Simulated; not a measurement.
# HfRu: the cost of one run

Method: DFT PBE, scalar-relativistic, plane waves, PAW.

### 1 Starting point

Symmetry: P-6m2, No. 187, hexagonal system. The conventional cell has a = 3.497 Å, b = 3.497 Å, c = 5.593 Å, α = 90.00°, β = 90.00°, γ = 120.00°. Hf (site symmetry -6m2) has 6 Ru at 3.45 Å and 6 Hf at 3.50 Å in its first shell of neighbours. Ru (site symmetry -6m2) has 6 Hf at 3.45 Å and 6 Ru at 3.50 Å in its first shell of neighbours.

Structure file:

```cif
data_structure
_symmetry_space_group_name_H-M 'P-6m2'
_symmetry_Int_Tables_number 187
_cell_length_a 3.4966
_cell_length_b 3.4966
_cell_length_c 5.5930
_cell_angle_alpha 90.000
_cell_angle_beta 90.000
_cell_angle_gamma 120.000
_cell_volume 59.22
loop_
_atom_site_label
_atom_site_type_symbol
_atom_site_symmetry_multiplicity
_atom_site_Wyckoff_symbol
_atom_site_fract_x
_atom_site_fract_y
_atom_site_fract_z
_atom_site_occupancy
Hf1 Hf 1 b 0.00000 0.00000 0.50000 1
Ru1 Ru 1 e 0.66667 0.33333 0.00000 1
```

Recipe of the guess: close-packed layers stacked AB|A (P-6m2, No. 187). Lengths come from tabulated atomic sizes and are only a guess.

### 2 The guess as it stands, on a coarse mesh

input.yaml

```yaml
crystal:
  lattice:
    - [3.49657492, 0.0, 0.0]
    - [-1.74828746, 3.0281227, 0.0]
    - [0.0, 0.0, 5.59296899]
  atoms:
    - { symbol: Hf, position: [0.33333333, 0.66666667, 0.5] }
    - { symbol: Ru, position: [0.0, 0.0, 0.0] }
basis:
  ecutwfc: 420
kpoints:
  mp_grid: { grid: [6, 6, 4] }
hamiltonian:
  xc: pbe
scf:
  occupations: { method: gaussian, width: 0.1 }
  lower_state_search: "off"
output:
  forces: true
  stress: true
  eigenvalues: true
```

Command:

```console
dft run input.yaml --threads 1 --pin off --max-ram 2560MiB --backend cpu --events-out ev --progress --plain --runs-dir out
```

Q: Estimate wall time and peak memory on 1 thread of Intel Xeon at 2.50GHz (Skylake/Cascade Lake), shared host.

About 4.9 s, with a peak of 0.36 GiB.
